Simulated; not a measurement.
C3H4Zn, SMILES C1=[CH][Zn][CH2]1: vertical energies of changing the electron count, run with the Python package of the program (0.2.0).

`ip_c3h4zn.py`
```python
"""Vertical ionisation energy of C3H4Zn."""

import dft as az

BASIS_SET = "def2-SVPD"
FUNCTIONAL = "r2scan"
VDW = "d3bj"


def energy(molecule, charge=0, unpaired=0):
    calc = (
        molecule.calculation()
        .basis(gaussian=BASIS_SET)
        .functional(FUNCTIONAL, dispersion=VDW)
    )
    if charge:
        calc = calc.charge(charge)
    if unpaired:
        calc = calc.spin("collinear", total=unpaired)
    return calc.run().report["free_energy_ev"]

GEOMETRY = """
C    -0.39100    0.58810   -0.25220
C     0.40380    0.72130    0.75790
Zn    1.13930   -1.02240    0.97190
C    -0.03100   -0.80180   -0.42760
H    -1.09920    1.31840   -0.79040
H     0.72050    1.53530    1.42540
H     0.33530   -0.98820   -1.43610
H    -0.98550   -1.40780   -0.30470
"""

molecule = az.Crystal.molecule()
for line in GEOMETRY.strip().splitlines():
    symbol, *xyz = line.split()
    molecule = molecule.atom(symbol, [float(v) for v in xyz])

# delta-SCF style differences, no relaxation
parent = energy(molecule, 0, 0)
cation = energy(molecule, 1, 1)
print(f"E(N)   = {parent:.5f} eV")
print(f"E(N-1) = {cation:.5f} eV  (1 unpaired)")
print(f"vertical ionisation energy {cation - parent:.3f} eV")
```

What does it cost to change the electron count at this fixed geometry?

At this unrelaxed geometry removing an electron costs 6.37 eV.

The run itself:

`python ip_c3h4zn.py` gives:
```text
DeckWarning: the engine holds no damping parameters fitted to this dispersion correction and functional, so the run takes those fitted to r2scan beside the three-body term, which d3bj leaves out (hamiltonian.dispersion, under Limitations)
E(N)   = -51578.77733 eV
E(N-1) = -51572.41232 eV  (1 unpaired)
vertical ionisation energy 6.365 eV
```
(Warnings from the package without file and line.)

Notes:
- Total energies depend on the basis set; only differences at equal settings carry meaning.
- The geometry is a force-field or estimated start, not a minimum of this method, and the basis set is short of its limit. All parts are taken at fixed geometry, without zero-point energy. At an unrelaxed start these energies can be a whole eV from those at the minimum, and a small affinity can change sign.
- A dispersion term here runs with damping parameters fitted for another variant or functional.
- Hardware and time: 24 s on 1 thread of AMD EPYC 9B14 (Zen 4), on a shared host, peak memory 0.31 GiB.
